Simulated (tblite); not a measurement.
**Two attempts at C3H6B2 (SMILES BBC1=CC1)**

Wanted: energy and forces of C3H6B2, GFN2-xTB.

The results are computed with tblite 0.8.0.

4 further runs of the same task are left out: 4 set aside as unsound or not needed.

## 1. Starting point

C3H6B2 has 11 atoms, charge 0, and is taken as a singlet. As SMILES, `BBC1=CC1`. One bond was lengthened or shortened from a relaxed shape.

Bond lengths: B1–B2 1.630 Å, B2–C3 1.504 Å, C3–C4 1.311 Å, C3–C5 1.536 Å, C4–C5 1.477 Å, B1–H6 1.173 Å, B1–H7 1.291 Å, B2–H8 1.179 Å, C4–H9 1.062 Å, C5–H10 1.087 Å, C5–H11 1.085 Å. Some angles: B1–B2–C3 122.9°, B2–C3–C4 157.7°, B2–C3–C5 140.3°, C4–C3–C5 61.9°, C3–C4–C5 66.5°, C3–C5–C4 51.6°, B1–B2–H8 120.9°, C3–B2–H8 116.2°, B2–B1–H6 123.1°, B2–B1–H7 121.9°.

## 2. Try one

Input file job.py:

```python
import json
import numpy as np
from ase import Atom, Atoms
from tblite.ase import TBLite
from ase.units import Debye

mol = Atoms([
    Atom("B", (-0.238380, 2.006910, -0.826520)),
    Atom("B", (-0.840500, 0.495300, -0.736280)),
    Atom("C", (-0.104150, -0.639760, -0.078310)),
    Atom("C", (0.537800, -1.779800, 0.010740)),
    Atom("C", (0.471230, -1.041210, 1.287940)),
    Atom("H", (0.380350, 2.395950, -1.744280)),
    Atom("H", (-0.247597, 2.046546, -0.784252)),
    Atom("H", (-1.899720, 0.237470, -1.185380)),
    Atom("H", (1.002200, -2.597810, -0.482130)),
    Atom("H", (1.350970, -0.538650, 1.681690)),
    Atom("H", (-0.237090, -1.338020, 2.053690)),
])
start = mol.get_positions()

mol.calc = TBLite(method="GFN2-xTB", multiplicity=1, max_iterations=50)
print(f"Energy: {mol.get_potential_energy():.6f} eV")
print(f"Dipole: {np.linalg.norm(mol.get_dipole_moment()) / Debye:.4f} D")
for a, q in zip(mol, mol.get_charges()):
    print(f"{a.symbol}{a.index + 1} {q:+.4f}")
print("Forces (eV/angstrom):")
for a, F in zip(mol, mol.get_forces()):
    print(f"{a.symbol:<2} {F[0]:11.6f} {F[1]:11.6f} {F[2]:11.6f}")
json.dump(dict(energy=mol.get_potential_energy(), forces=mol.get_forces().tolist(), dipole=mol.get_dipole_moment().tolist(), charges=mol.get_charges().tolist(),
               symbols=mol.get_chemical_symbols(), start=start.tolist(), final=mol.positions.tolist()), open("results.json", "w"))
```

On the command line:

```console
$ python job.py
```

The program printed:

```text
------------------------------------------------------------
  cycle        total energy    energy error   density error
------------------------------------------------------------
      1      55.52887815897  -1.1904109E+01   3.5774607E-01
      2      55.48682920746  -4.2048952E-02   2.3296289E-01
      3      55.51607527680   2.9246069E-02   7.0825880E-02
      4      55.48039034224  -3.5684935E-02   4.2240920E-02
      5      55.46931790336  -1.1072439E-02   2.0607497E-02
      6      55.46950091868   1.8301531E-04   1.0776074E-02
      7      55.46904999330  -4.5092537E-04   7.9322399E-03
      8      55.46876545466  -2.8453865E-04   3.3594301E-03
      9      55.46875666739  -8.7872686E-06   1.7658107E-03
     10      55.46874136572  -1.5301674E-05   3.9523743E-04
     11      55.46874094351  -4.2220725E-07   7.8160798E-05
     12      55.46874094525   1.7401032E-09   5.3493468E-05
     13      55.46874092964  -1.5605380E-08   2.6452077E-05
     14      55.46874092513  -4.5122395E-09   3.3633196E-06
------------------------------------------------------------

 total:                                   0.004 sec
Energy: 1509.381322 eV
Dipole: 1.9168 D
B1 -0.1606
B2 +0.1295
C3 -0.0723
C4 -0.0619
C5 -0.0598
H6 -0.0330
H7 +0.3262
H8 -0.0825
H9 +0.0245
H10 -0.0095
H11 -0.0005
Forces (eV/angstrom):
B  5371.731106 -23100.880783 -24634.609431
B     0.406816   -0.089612   -0.910291
C     0.112546   -0.050866    0.366474
C     0.020187   -0.010534   -0.103467
C    -0.066317    0.057259   -0.065760
H     1.033940    0.125854   -1.852426
H  -5373.072587 23100.788082 24636.964650
H    -0.132479    0.110028    0.125213
H    -0.066986   -0.032332    0.018296
H     0.003996    0.041906   -0.000072
H     0.029777   -0.059002    0.066813
```

Wall time 0.22 s (1 thread of Arm Neoverse V1, shared host).

## 3. Reading the log

The run finished; that doesn't make the result usable.

What is wrong: two atoms lie on top of or far too near each other. As the program read them, the closest atoms are 0.06 Å apart, against 1.06 Å in the sound input.

## 4. The mended input

Input file run.py:

```python
import json
import numpy as np
from ase import Atoms
from tblite.ase import TBLite
from ase.units import Debye

mol = Atoms(
    symbols=["B", "B", "C", "C", "C", "H", "H", "H", "H", "H", "H"],
    positions=[
        [-0.238380, 2.006910, -0.826520],
        [-0.840500, 0.495300, -0.736280],
        [-0.104150, -0.639760, -0.078310],
        [0.537800, -1.779800, 0.010740],
        [0.471230, -1.041210, 1.287940],
        [0.380350, 2.395950, -1.744280],
        [-0.441185, 2.879023, 0.103517],
        [-1.899720, 0.237470, -1.185380],
        [1.002200, -2.597810, -0.482130],
        [1.350970, -0.538650, 1.681690],
        [-0.237090, -1.338020, 2.053690],
    ],
)
start = mol.get_positions()

mol.calc = TBLite(method="GFN2-xTB", charge=0)
print(f"E: {mol.get_potential_energy():.6f} eV")
print(f"Dipole: {np.linalg.norm(mol.get_dipole_moment()) / Debye:.4f} D")
print("Charges:", np.round(mol.get_charges(), 4))
print("Forces (eV/angstrom):")
for a, F in zip(mol, mol.get_forces()):
    print(f"{a.symbol:<2} {F[0]:11.6f} {F[1]:11.6f} {F[2]:11.6f}")
json.dump(dict(energy=mol.get_potential_energy(), forces=mol.get_forces().tolist(), dipole=mol.get_dipole_moment().tolist(), charges=mol.get_charges().tolist(),
               symbols=mol.get_chemical_symbols(), start=start.tolist(), final=mol.positions.tolist()), open("results.json", "w"))
```

On the command line:

```console
$ python run.py
```

The program printed:

```text
------------------------------------------------------------
  cycle        total energy    energy error   density error
------------------------------------------------------------
      1     -11.75698485591  -1.1956503E+01   3.8297404E-01
      2     -11.80053578401  -4.3550928E-02   2.4146000E-01
      3     -11.79773335700   2.8024270E-03   3.9102259E-02
      4     -11.80728267600  -9.5493190E-03   2.1327819E-02
      5     -11.80891683297  -1.6341570E-03   1.2466085E-02
      6     -11.80950965241  -5.9281945E-04   4.0396771E-03
      7     -11.80960823029  -9.8577875E-05   1.8982944E-03
      8     -11.80963838735  -3.0157063E-05   6.3318210E-04
      9     -11.80963857300  -1.8565003E-07   4.8532226E-04
     10     -11.80963992215  -1.3491488E-06   3.7043732E-05
     11     -11.80963992449  -2.3416433E-09   3.3219406E-05
     12     -11.80963992788  -3.3847094E-09   1.8504529E-05
------------------------------------------------------------

 total:                                   0.004 sec
E: -321.356671 eV
Dipole: 0.3680 D
Charges: [ 0.1804  0.1579 -0.0598 -0.0455 -0.0543 -0.0798 -0.0969 -0.0653  0.0426
  0.0048  0.0158]
Forces (eV/angstrom):
B    -0.270248    1.133545    1.223813
B    -0.010825    0.071281    0.049133
C     0.000438   -0.004278   -0.005908
C    -0.000919    0.002030   -0.000832
C     0.003141    0.003942    0.003655
H    -0.031657    0.050104    0.091732
H     0.302101   -1.254598   -1.359780
H     0.008457   -0.001002   -0.000666
H     0.001671    0.005878    0.001841
H    -0.002261   -0.007710   -0.000051
H     0.000102    0.000808   -0.002936
```

Wall time 0.22 s (1 thread of Arm Neoverse V1, shared host).

## 5. Outcome

At GFN2-xTB:

```
                quantity         value
            total energy  -11.80964 Eh
           dipole moment        0.37 D
largest force on an atom    1.875 eV/Å
```

The first attempt's energy was +1830.738 eV off this one.
